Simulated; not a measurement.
# ZrSiS: the cost of one run

Computed with an electronic-structure code (DFT PBE, scalar-relativistic, plane waves, PAW, unless a step's input says otherwise).

1 further run of the same task is left out (set aside as unsound or not needed).

**1. Starting point**

Symmetry: P4/nmm, No. 129, tetragonal system. Conventional cell: a = 3.552 Å, b = 3.552 Å, c = 8.145 Å, α = 90.00°, β = 90.00°, γ = 90.00°. Zr (site symmetry 4mm) has 5 S at 2.66 to 2.87 Å and 4 Si at 2.82 Å as nearest neighbours. Si (site symmetry -4m2) has 4 Si at 2.51 Å and 4 Zr at 2.82 Å as nearest neighbours. S (site symmetry 4mm) has 5 Zr at 2.66 to 2.87 Å as nearest neighbours.

Coordinates:

```cif
data_structure
_symmetry_space_group_name_H-M 'P4/nmm:1'
_symmetry_Int_Tables_number 129
_cell_length_a 3.5522
_cell_length_b 3.5522
_cell_length_c 8.1449
_cell_angle_alpha 90.000
_cell_angle_beta 90.000
_cell_angle_gamma 90.000
_cell_volume 102.78
loop_
_atom_site_label
_atom_site_type_symbol
_atom_site_symmetry_multiplicity
_atom_site_Wyckoff_symbol
_atom_site_fract_x
_atom_site_fract_y
_atom_site_fract_z
_atom_site_occupancy
Zr1 Zr 2 c 0.00000 0.50000 0.26897 1
Si1 Si 2 a 0.00000 0.00000 0.00000 1
S1 S 2 c 0.00000 0.50000 0.62189 1
```

It is the result of an earlier relaxation at this level (volume 17.13 Å³/atom; gap on the mesh: none (metal)).

**2. The bulk in the cell of the plane**

Input file input.yaml:

```yaml
crystal:
  lattice:
    - [3.5522409445, 0.0, 0.0]
    - [0.0, 3.5522409445, 0.0]
    - [0.0, 0.0, 8.1448549767]
  atoms:
    - { symbol: Zr, position: [0.0, 0.5, 0.268972777] }
    - { symbol: Zr, position: [0.5, 0.0, 0.731027223] }
    - { symbol: Si, position: [0.0, 0.0, 0.0] }
    - { symbol: Si, position: [0.5, 0.5, 0.0] }
    - { symbol: S, position: [0.0, 0.5, 0.6218853757] }
    - { symbol: S, position: [0.5, 0.0, 0.3781146243] }
basis:
  ecutwfc: 420
kpoints:
  mp_grid: { grid: [10, 10, 5] }
hamiltonian:
  xc: pbe
scf:
  occupations: { method: gaussian, width: 0.1 }
output:
  forces: true
  stress: true
  eigenvalues: true
```

Launch:

```sh
$ dft run input.yaml --threads 1 --pin off --max-ram 2560MiB --backend cpu --events-out ev --progress --plain --runs-dir out
```

Q: Estimate wall time and peak memory on 1 thread of Intel Xeon at 2.70GHz, shared host.

About 12 s, with a peak of 0.47 GiB.
